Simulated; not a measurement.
What does this script print? It uses the DFT code, driven from Python.

`ch7nssi2.xyz`
```text
12

N     0.36210    0.88140    1.49060
C     0.20640    0.02640    0.29950
Si   -0.17140    0.86720   -1.41470
Si   -0.70550   -1.51230    0.36410
S     1.39440   -1.19560    0.31460
H     1.05930    1.62460    1.31660
H     0.68550    0.38720    2.28070
H    -1.47560    1.44650   -1.40640
H     0.82880    1.99350   -1.57880
H    -0.04000   -0.09520   -2.50620
H    -1.04260   -2.15750    1.70790
H    -1.02460   -2.32150   -0.83380
```

`ch7nssi2.py`:
```python
# -*- coding: utf-8 -*-
import dft as az


def single_point(molecule, charge=0, unpaired=0):
    calc = molecule.calculation().basis(gaussian='def2-SVPD').functional('b3lyp')
    if charge:
        calc = calc.charge(charge)
    if unpaired:
        calc = calc.spin('collinear', total=unpaired)
    report = calc.run(threads=1, backend='cpu').report
    if report['published_state_doubts']:
        print('  doubts:', report['published_state_doubts'])
    return report['free_energy_ev']

def without(molecule, index):
    rest = az.Crystal.molecule()
    for i, site in enumerate(molecule.cartesian_sites):
        if i != index:
            rest = rest.atom(site.symbol, site.position_ang)
    return rest

molecule = az.Crystal.molecule_from_extxyz('ch7nssi2.xyz')

whole = single_point(molecule, 0)
hydrogen = single_point(az.Crystal.molecule().atom('H', (0, 0, 0)), 0, 1)
print(f'E(molecule) = {whole:.5f} eV, E(H) = {hydrogen:.5f} eV')
for index in [6, 9, 11]:
    radical = single_point(without(molecule, index), 0, 1)
    print(f'H{index}: homolysis {(radical + hydrogen - whole):.3f} eV')
    anion = single_point(without(molecule, index), -1)
    print(f'H{index}: loss of a proton {(anion - whole):.3f} eV')
```

Running `python ch7nssi2.py` prints:
```text
E(molecule) = -29221.87297 eV, E(H) = -13.63995 eV
H6: homolysis 4.417 eV
H6: loss of a proton 16.801 eV
H9: homolysis 4.120 eV
H9: loss of a proton 16.416 eV
H11: homolysis 3.568 eV
H11: loss of a proton 15.521 eV
```

Reading the output:
- These settings explore the input space; basis and method may be short of convergence.
- The geometry is a force-field or estimated start, not a minimum of this method, and the basis set is short of its limit. All parts are taken at fixed geometry, without zero-point energy.
- b3lyp holds the VWN-RPA fit, as in Gaussian; the form of ORCA and Turbomole is b3lyp5.
- Wall time of the script: 100 s on 1 thread of Arm Neoverse V1, on a shared host, peak memory 0.63 GiB.

(A comment or docstring line of the script was reworded after the run, the code is as it ran; lines on the test bed's own set-up are left out of the output.)
